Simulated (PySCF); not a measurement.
**C₂H₈O₂Si: core binding energies at several levels of theory**

Aim: compute the core binding energies of C₂H₈O₂Si (`COCO[SiH3]`) at several levels, and see how far they spread and what each costs.

The runs use PySCF 2.14.0, with density-fitted response routines of our own; the level of theory stands in each step. All values are computed, except where a source is named. Atoms are numbered from 0 throughout.

## (1) Starting geometry

13 atoms, charge 0, multiplicity 1; geometry from: GFN2-xTB. The atoms were then displaced at random by about 0.01 Å, so the start is not that level's minimum.

Bonds of the start (Å): C0–O1 1.38, O1–C2 1.37, C2–O3 1.42, O3–Si4 1.58, C0–H5 1.11, C0–H6 1.10, C0–H7 1.08, C2–H8 1.09, C2–H9 1.12, Si4–H10 1.46, Si4–H11 1.45, Si4–H12 1.45.

## (2) Geometry optimisation at PBE0-D3(BJ)/def2-SVP

The job: settings as JSON, then the geometry in Å.

```
{"job": {"xc": "PBE0", "basis": "def2-SVP", "d3": "d3bj", "grid": 1, "shake": 0.01, "kind": "geom"}, "charge": 0, "multiplicity": 1}
C     -2.109610     0.199570    -0.524390
O     -1.129760    -0.691860    -0.927350
C     -0.147560    -0.859320     0.008820
O      0.624730     0.311580     0.217080
Si     2.189540     0.547660     0.292220
H     -1.712390     1.220520    -0.343020
H     -2.828330     0.272930    -1.351910
H     -2.620290    -0.123730     0.372330
H      0.508190    -1.655520    -0.347730
H     -0.558270    -1.168470     1.000400
H      2.196860     2.003960     0.342000
H      2.887530    -0.026400    -0.843710
H      2.705170    -0.047810     1.511210
```

Launch:

```console
> OMP_NUM_THREADS=1 python probes_run.py task.json out
```

One launch serves the whole session: the jobs run in the order shown.

Log:

```text
step   0  E = -520.31786067  max force = 0.073058
step   1  E = -520.32775184  max force = 0.014573
step   2  E = -520.32827125  max force = 0.004379
step   3  E = -520.32838150  max force = 0.001130
step   4  E = -520.32841008  max force = 0.000750
step   5  E = -520.32843849  max force = 0.001352
step   6  E = -520.32851505  max force = 0.002489
step   7  E = -520.32847803  max force = 0.008594
step   8  E = -520.32881275  max force = 0.004239
step   9  E = -520.32896400  max force = 0.003932
step  10  E = -520.32920935  max force = 0.002832
step  11  E = -520.32940868  max force = 0.001978
step  12  E = -520.32952971  max force = 0.002998
step  13  E = -520.32975517  max force = 0.004008
step  14  E = -520.33021126  max force = 0.003983
step  15  E = -520.33070843  max force = 0.004723
step  16  E = -520.33108945  max force = 0.006725
step  17  E = -520.33144044  max force = 0.004651
step  18  E = -520.33173207  max force = 0.003197
step  19  E = -520.33172274  max force = 0.003010
step  20  E = -520.33203653  max force = 0.001138
step  21  E = -520.33206432  max force = 0.000543
step  22  E = -520.33207120  max force = 0.000292
optimisation converged
```

Run time: 2.5 min. Hardware: 1 thread of Arm Neoverse N1, shared host; peak memory 0.49 GiB.

Along the way: (the energy doesn't fall at every step)

| step | energy from step 0 (eV) | largest force component (eV/Å) |
| --- | --- | --- |
| 0 | 0.0000 | 3.7568 |
| 1 | -0.2692 | 0.7494 |
| 2 | -0.2833 | 0.2252 |
| 3 | -0.2863 | 0.0581 |
| 4 | -0.2871 | 0.0386 |
| 5 | -0.2878 | 0.0695 |
| 6 | -0.2899 | 0.1280 |
| 7 | -0.2889 | 0.4419 |
| 8 | -0.2980 | 0.2180 |
| 9 | -0.3021 | 0.2022 |
| 10 | -0.3088 | 0.1456 |
| 11 | -0.3142 | 0.1017 |
| 12 | -0.3175 | 0.1542 |
| 13 | -0.3237 | 0.2061 |
| 14 | -0.3361 | 0.2048 |
| 15 | -0.3496 | 0.2429 |
| 16 | -0.3600 | 0.3458 |
| 17 | -0.3695 | 0.2392 |
| 18 | -0.3775 | 0.1644 |
| 19 | -0.3772 | 0.1548 |
| 20 | -0.3857 | 0.0585 |
| 21 | -0.3865 | 0.0279 |
| 22 | -0.3867 | 0.0150 |

Distances of close pairs at the start and the end, largest changes first:

| bond | before (Å) | after (Å) | change (Å) |
| --- | --- | --- | --- |
| O3–Si4 | 1.584 | 1.678 | +0.094 |
| Si4–H12 | 1.451 | 1.495 | +0.044 |
| Si4–H11 | 1.452 | 1.493 | +0.042 |
| Si4–H10 | 1.457 | 1.488 | +0.031 |
| C0–H7 | 1.081 | 1.106 | +0.025 |
| C2–O3 | 1.418 | 1.394 | -0.024 |
| C0–O1 | 1.385 | 1.404 | +0.019 |
| O1–C2 | 1.367 | 1.386 | +0.018 |

The final coordinates are the input of the step that follows.

| at the end point | value |
| --- | --- |
| point group (found at 0.08 Å tolerance) | C1 |
| rotational constants (GHz, main isotopes) | 7.820, 2.394, 2.139 |
| dipole moment (D) | 0.82 |

## (3) Core-electron binding energies: SCAN, X2C

The job: settings as JSON, then the geometry in Å.

```
{"job": {"kind": "xps"}, "charge": 0, "multiplicity": 1}
C     -1.659500     0.169352    -0.846365
O     -0.669830    -0.813941    -0.691185
C     -0.231045    -0.978170     0.612754
O      0.534995     0.095008     1.065266
Si     1.844738     0.664408     0.184491
H     -1.309560     1.163930    -0.520050
H     -1.915415     0.216398    -1.912988
H     -2.570764    -0.084552    -0.272389
H      0.358962    -1.912319     0.614655
H     -1.083899    -1.081067     1.311219
H      2.637965     1.493834     1.131581
H      1.415461     1.511343    -0.967904
H      2.664710    -0.480397    -0.318363
```

Method: delta-SCF UKS SCAN, pcX-2 on the ionised atom, pcseg-1 elsewhere, spin-free X2C.

Log:

```text
ground state, core basis on atom 0 (C), 145 functions
  cycle   1  E = -521.41015067  |g| = 7.38e-01
  cycle   2  E = -521.17779712  |g| = 1.31e+00
  cycle   3  E = -521.51034056  |g| = 1.13e-01
  cycle   4  E = -521.51204285  |g| = 7.38e-02
  cycle   5  E = -521.51307894  |g| = 1.80e-02
  cycle   6  E = -521.51312911  |g| = 6.58e-03
  cycle   7  E = -521.51313779  |g| = 7.92e-04
  cycle   8  E = -521.51313871  |g| = 1.68e-04
  E(ground) = -521.55591498 Eh
hole in C 1s of atom 0
  cycle   1  E = -510.22239315  |g| = 1.50e+00
  cycle   2  E = -508.35576916  |g| = 2.33e+00
  cycle   3  E = -510.54508832  |g| = 7.41e-01
  cycle   4  E = -510.68857714  |g| = 4.70e-01
  cycle   5  E = -510.76676548  |g| = 1.00e-01
  cycle   6  E = -510.77014778  |g| = 3.11e-02
  cycle   7  E = -510.77053329  |g| = 1.21e-02
  cycle   8  E = -510.77059451  |g| = 5.26e-03
  cycle   9  E = -510.77061208  |g| = 2.71e-03
  cycle  10  E = -510.77061668  |g| = 1.42e-03
  cycle  11  E = -510.77061911  |g| = 2.74e-04
  E(ion) = -510.81237418 Eh   <S^2> = 0.7727   hole on atom = 1.000   binding energy = 292.347 eV
ground state, core basis on atom 1 (O), 145 functions
  cycle   1  E = -521.54139543  |g| = 9.43e-02
  cycle   2  E = -521.54115211  |g| = 4.56e-02
  cycle   3  E = -521.54100841  |g| = 5.51e-02
  cycle   4  E = -521.54153609  |g| = 6.36e-03
  cycle   5  E = -521.54154380  |g| = 1.14e-03
  cycle   6  E = -521.54154360  |g| = 3.47e-04
  E(ground) = -521.58258308 Eh
hole in O 1s of atom 1
  cycle   1  E = -500.92290158  |g| = 2.23e+00
  cycle   2  E = -500.17659476  |g| = 2.38e+00
  cycle   3  E = -501.60932621  |g| = 6.15e-01
  cycle   4  E = -501.65475748  |g| = 4.76e-01
  cycle   5  E = -501.73976648  |g| = 7.25e-02
  cycle   6  E = -501.74159028  |g| = 1.78e-02
  cycle   7  E = -501.74172397  |g| = 6.22e-03
  cycle   8  E = -501.74174148  |g| = 1.16e-03
  cycle   9  E = -501.74174222  |g| = 3.39e-04
  E(ion) = -501.78397167 Eh   <S^2> = 0.7627   hole on atom = 1.000   binding energy = 538.748 eV
ground state, core basis on atom 2 (C), 145 functions
  cycle   1  E = -521.51570686  |g| = 7.66e-02
  cycle   2  E = -521.51457783  |g| = 9.51e-02
  cycle   3  E = -521.51606348  |g| = 2.62e-02
  cycle   4  E = -521.51617735  |g| = 8.63e-03
  cycle   5  E = -521.51618870  |g| = 1.05e-03
  cycle   6  E = -521.51618973  |g| = 1.10e-04
  E(ground) = -521.55850544 Eh
hole in C 1s of atom 2
  cycle   1  E = -510.17114574  |g| = 1.50e+00
  cycle   2  E = -508.47761735  |g| = 2.41e+00
  cycle   3  E = -510.65217405  |g| = 3.92e-01
  cycle   4  E = -510.69078136  |g| = 2.75e-01
  cycle   5  E = -510.71490929  |g| = 1.23e-01
  cycle   6  E = -510.72062520  |g| = 2.29e-02
  cycle   7  E = -510.72082850  |g| = 1.04e-02
  cycle   8  E = -510.72087640  |g| = 4.11e-03
  cycle   9  E = -510.72088797  |g| = 2.18e-03
  cycle  10  E = -510.72089139  |g| = 9.92e-04
  cycle  11  E = -510.72089361  |g| = 1.73e-04
  E(ion) = -510.76222506 Eh   <S^2> = 0.7742   hole on atom = 1.000   binding energy = 293.782 eV
ground state, core basis on atom 3 (O), 145 functions
  cycle   1  E = -521.54483876  |g| = 1.01e-01
  cycle   2  E = -521.54390985  |g| = 8.54e-02
  cycle   3  E = -521.54457094  |g| = 6.12e-02
  cycle   4  E = -521.54521045  |g| = 6.42e-03
  cycle   5  E = -521.54521759  |g| = 1.86e-03
  cycle   6  E = -521.54522100  |g| = 3.37e-04
  E(ground) = -521.58553360 Eh
hole in O 1s of atom 3
  cycle   1  E = -500.94139430  |g| = 2.23e+00
  cycle   2  E = -500.14875151  |g| = 2.40e+00
  cycle   3  E = -501.60926874  |g| = 6.62e-01
  cycle   4  E = -501.67343395  |g| = 5.03e-01
  cycle   5  E = -501.76728173  |g| = 7.22e-02
  cycle   6  E = -501.76901506  |g| = 2.14e-02
  cycle   7  E = -501.76922075  |g| = 6.14e-03
  cycle   8  E = -501.76923753  |g| = 1.20e-03
  cycle   9  E = -501.76923789  |g| = 4.52e-04
  E(ion) = -501.80965729 Eh   <S^2> = 0.7626   hole on atom = 1.000   binding energy = 538.129 eV
ground state, core basis on atom 4 (Si), 156 functions
  cycle   1  E = -521.61049553  |g| = 2.99e-01
  cycle   2  E = -521.60805097  |g| = 1.46e-01
  cycle   3  E = -521.60621489  |g| = 1.72e-01
  cycle   4  E = -521.61167158  |g| = 1.85e-02
  cycle   5  E = -521.61171931  |g| = 5.82e-03
  cycle   6  E = -521.61172450  |g| = 6.86e-04
  cycle   7  E = -521.61172233  |g| = 1.66e-04
  E(ground) = -521.61316793 Eh
hole in Si 1s of atom 4
  cycle   1  E = -452.66947645  |g| = 4.35e+00
  cycle   2  E = -451.79612935  |g| = 2.43e+00
  cycle   3  E = -452.60762488  |g| = 1.48e+00
  cycle   4  E = -453.64574509  |g| = 4.10e-01
  cycle   5  E = -453.65730822  |g| = 3.88e-01
  cycle   6  E = -453.71275871  |g| = 9.29e-02
  cycle   7  E = -453.71612337  |g| = 2.67e-02
  cycle   8  E = -453.71639092  |g| = 9.44e-03
  cycle   9  E = -453.71642686  |g| = 2.43e-03
  cycle  10  E = -453.71642928  |g| = 6.23e-04
  cycle  11  E = -453.71643062  |g| = 2.09e-04
  E(ion) = -453.72512279 Eh   <S^2> = 0.7523   hole on atom = 1.000   binding energy = 1847.328 eV
hole in Si 2p of atom 4
  cycle   1  E = -517.32956232  |g| = 1.23e+00
  cycle   2  E = -516.67634737  |g| = 1.42e+00
  cycle   3  E = -517.46255086  |g| = 6.36e-01
  cycle   4  E = -517.63326634  |g| = 1.47e-01
  cycle   5  E = -517.63840740  |g| = 1.13e-01
  cycle   6  E = -517.64281699  |g| = 4.59e-02
  cycle   7  E = -517.64364127  |g| = 1.04e-02
  cycle   8  E = -517.64367927  |g| = 3.21e-03
  cycle   9  E = -517.64368633  |g| = 5.47e-04
  cycle  10  E = -517.64368586  |g| = 1.90e-04
  E(ion) = -517.65566705 Eh   <S^2> = 0.7516   hole on atom = 1.003   binding energy = 107.689 eV
  2p3/2 = 107.446 eV   2p1/2 = 108.070 eV
```

It took 57 s on 1 thread of Arm Neoverse N1, shared host; peak memory 0.57 GiB.

The holes in one table. −ε is the ground-state orbital energy:

| hole | stands for | environment | ΔSCF (eV; 2p as the shell's mean) | −ε (eV) | ⟨S²⟩ |
| --- | --- | --- | --- | --- | --- |
| C1s on C0 | C0 | methyl carbon bonded to O | 292.35 | 274.9 | 0.773 |
| O1s on O1 | O1 | ether oxygen | 538.75 | 517.1 | 0.763 |
| C1s on C2 | C2 | sp3 carbon bearing two oxygens | 293.78 | 276.4 | 0.774 |
| O1s on O3 | O3 | oxygen bonded to C, Si | 538.13 | 516.7 | 0.763 |
| Si1s on Si4 | Si4 | silicon bonded to O, 3 H | 1847.33 | 1793.8 | 0.752 |
| Si2p on Si4 | Si4 | silicon bonded to O, 3 H | 107.65 | 96.6 | 0.752 |

With the spin-orbit splitting: Si4 2p3/2 107.45, 2p1/2 108.07 eV. The table gives each 2p level as the mean over the whole 2p shell (two parts 2p3/2, one part 2p1/2), which differs a little from the single hole in the log.

## (4) Core-electron binding energies: B3LYP, X2C

Same as in step 3 but for these lines:

```diff
@@ -1,2 +1,2 @@
-{"job": {"kind": "xps"}, "charge": 0, "multiplicity": 1}
+{"job": {"kind": "xps", "xc": "B3LYP"}, "charge": 0, "multiplicity": 1}
 C     -1.659500     0.169352    -0.846365
```

With the program's defaults for keys left out, this is: delta-SCF UKS B3LYP, pcX-2 on the ionised atom, pcseg-1 elsewhere, spin-free X2C.

Log:

```text
ground state, core basis on atom 0 (C), 145 functions
  cycle   1  E = -521.53444873  |g| = 7.74e-01
  cycle   2  E = -521.35244601  |g| = 1.25e+00
  cycle   3  E = -521.64364882  |g| = 8.45e-02
  cycle   4  E = -521.64451861  |g| = 5.58e-02
  cycle   5  E = -521.64509598  |g| = 1.21e-02
  cycle   6  E = -521.64511966  |g| = 4.01e-03
  cycle   7  E = -521.64512314  |g| = 4.09e-04
  E(ground) = -521.64535998 Eh
hole in C 1s of atom 0
  cycle   1  E = -510.35673266  |g| = 1.50e+00
  cycle   2  E = -509.50693280  |g| = 1.95e+00
  cycle   3  E = -510.84235660  |g| = 3.68e-01
  cycle   4  E = -510.87302754  |g| = 2.61e-01
  cycle   5  E = -510.89733440  |g| = 6.05e-02
  cycle   6  E = -510.89861461  |g| = 1.56e-02
  cycle   7  E = -510.89873060  |g| = 3.34e-03
  cycle   8  E = -510.89873896  |g| = 1.61e-03
  cycle   9  E = -510.89874013  |g| = 1.02e-03
  cycle  10  E = -510.89874046  |g| = 2.64e-04
  E(ion) = -510.89895260 Eh   <S^2> = 0.7612   hole on atom = 1.000   binding energy = 292.425 eV
ground state, core basis on atom 1 (O), 145 functions
  cycle   1  E = -521.67250956  |g| = 6.71e-02
  cycle   2  E = -521.67236318  |g| = 3.88e-02
  cycle   3  E = -521.67241872  |g| = 3.43e-02
  cycle   4  E = -521.67261030  |g| = 3.07e-03
  cycle   5  E = -521.67261101  |g| = 6.33e-04
  cycle   6  E = -521.67261079  |g| = 1.54e-04
  E(ground) = -521.67252580 Eh
hole in O 1s of atom 1
  cycle   1  E = -501.06808786  |g| = 2.24e+00
  cycle   2  E = -500.53444529  |g| = 2.29e+00
  cycle   3  E = -501.81172446  |g| = 4.61e-01
  cycle   4  E = -501.83758143  |g| = 3.46e-01
  cycle   5  E = -501.88141415  |g| = 4.50e-02
  cycle   6  E = -501.88208127  |g| = 7.85e-03
  cycle   7  E = -501.88210701  |g| = 2.42e-03
  cycle   8  E = -501.88211078  |g| = 4.17e-04
  E(ion) = -501.88197895 Eh   <S^2> = 0.7572   hole on atom = 1.000   binding energy = 538.528 eV
ground state, core basis on atom 2 (C), 145 functions
  cycle   1  E = -521.64747096  |g| = 5.82e-02
  cycle   2  E = -521.64705880  |g| = 6.40e-02
  cycle   3  E = -521.64775119  |g| = 1.55e-02
  cycle   4  E = -521.64778930  |g| = 6.30e-03
  cycle   5  E = -521.64779620  |g| = 7.53e-04
  cycle   6  E = -521.64779750  |g| = 1.99e-04
  E(ground) = -521.64770457 Eh
hole in C 1s of atom 2
  cycle   1  E = -510.30482264  |g| = 1.51e+00
  cycle   2  E = -509.29433575  |g| = 2.11e+00
  cycle   3  E = -510.80637899  |g| = 3.28e-01
  cycle   4  E = -510.84085582  |g| = 1.51e-01
  cycle   5  E = -510.84827139  |g| = 5.99e-02
  cycle   6  E = -510.84958324  |g| = 1.56e-02
  cycle   7  E = -510.84967925  |g| = 4.35e-03
  cycle   8  E = -510.84968871  |g| = 1.72e-03
  cycle   9  E = -510.84968987  |g| = 8.38e-04
  cycle  10  E = -510.84969212  |g| = 1.77e-04
  E(ion) = -510.84958692 Eh   <S^2> = 0.7618   hole on atom = 1.000   binding energy = 293.832 eV
ground state, core basis on atom 3 (O), 145 functions
  cycle   1  E = -521.67523205  |g| = 6.96e-02
  cycle   2  E = -521.67496145  |g| = 5.12e-02
  cycle   3  E = -521.67518356  |g| = 3.65e-02
  cycle   4  E = -521.67540187  |g| = 3.40e-03
  cycle   5  E = -521.67540450  |g| = 9.59e-04
  cycle   6  E = -521.67540261  |g| = 1.28e-04
  E(ground) = -521.67553562 Eh
hole in O 1s of atom 3
  cycle   1  E = -501.08591666  |g| = 2.24e+00
  cycle   2  E = -500.54012149  |g| = 2.30e+00
  cycle   3  E = -501.82739838  |g| = 4.87e-01
  cycle   4  E = -501.85665070  |g| = 3.75e-01
  cycle   5  E = -501.90801219  |g| = 4.22e-02
  cycle   6  E = -501.90859047  |g| = 8.31e-03
  cycle   7  E = -501.90861962  |g| = 2.86e-03
  cycle   8  E = -501.90862446  |g| = 3.85e-04
  E(ion) = -501.90868456 Eh   <S^2> = 0.7571   hole on atom = 1.000   binding energy = 537.883 eV
ground state, core basis on atom 4 (Si), 156 functions
  cycle   1  E = -521.71599211  |g| = 1.73e-01
  cycle   2  E = -521.71547164  |g| = 8.58e-02
  cycle   3  E = -521.71555206  |g| = 7.68e-02
  cycle   4  E = -521.71660050  |g| = 1.16e-02
  cycle   5  E = -521.71661878  |g| = 2.52e-03
  cycle   6  E = -521.71662060  |g| = 3.36e-04
  E(ground) = -521.71684532 Eh
hole in Si 1s of atom 4
  cycle   1  E = -452.81098246  |g| = 4.39e+00
  cycle   2  E = -453.01568474  |g| = 2.07e+00
  cycle   3  E = -453.62874971  |g| = 7.15e-01
  cycle   4  E = -453.83736530  |g| = 3.13e-01
  cycle   5  E = -453.87155578  |g| = 1.06e-01
  cycle   6  E = -453.87621513  |g| = 1.60e-02
  cycle   7  E = -453.87629518  |g| = 8.19e-03
  cycle   8  E = -453.87632063  |g| = 2.95e-03
  cycle   9  E = -453.87632386  |g| = 5.22e-04
  cycle  10  E = -453.87632402  |g| = 1.38e-04
  E(ion) = -453.87651140 Eh   <S^2> = 0.7518   hole on atom = 1.000   binding energy = 1846.030 eV
hole in Si 2p of atom 4
  cycle   1  E = -517.44149510  |g| = 1.22e+00
  cycle   2  E = -517.43681384  |g| = 9.90e-01
  cycle   3  E = -517.73050894  |g| = 2.50e-01
  cycle   4  E = -517.75436819  |g| = 1.08e-01
  cycle   5  E = -517.75837213  |g| = 3.15e-02
  cycle   6  E = -517.75877206  |g| = 1.12e-02
  cycle   7  E = -517.75881945  |g| = 2.59e-03
  cycle   8  E = -517.75882252  |g| = 8.20e-04
  cycle   9  E = -517.75882357  |g| = 2.07e-04
  E(ion) = -517.75900625 Eh   <S^2> = 0.7520   hole on atom = 1.002   binding energy = 107.698 eV
  2p3/2 = 107.458 eV   2p1/2 = 108.078 eV
```

Wall time 63 s (1 thread of Arm Neoverse N1, shared host); peak memory 0.63 GiB.

The holes in one table. −ε is the ground-state orbital energy:

| hole | stands for | environment | ΔSCF (eV; 2p as the shell's mean) | −ε (eV) | ⟨S²⟩ |
| --- | --- | --- | --- | --- | --- |
| C1s on C0 | C0 | methyl carbon bonded to O | 292.42 | 278.3 | 0.761 |
| O1s on O1 | O1 | ether oxygen | 538.53 | 521.3 | 0.757 |
| C1s on C2 | C2 | sp3 carbon bearing two oxygens | 293.83 | 279.8 | 0.762 |
| O1s on O3 | O3 | oxygen bonded to C, Si | 537.88 | 520.9 | 0.757 |
| Si1s on Si4 | Si4 | silicon bonded to O, 3 H | 1846.03 | 1803.4 | 0.752 |
| Si2p on Si4 | Si4 | silicon bonded to O, 3 H | 107.66 | 99.2 | 0.752 |

With the spin-orbit splitting: Si4 2p3/2 107.46, 2p1/2 108.08 eV. The table gives each 2p level as the mean over the whole 2p shell (two parts 2p3/2, one part 2p1/2), which differs a little from the single hole in the log.

(Continued in part 2 of 4.)
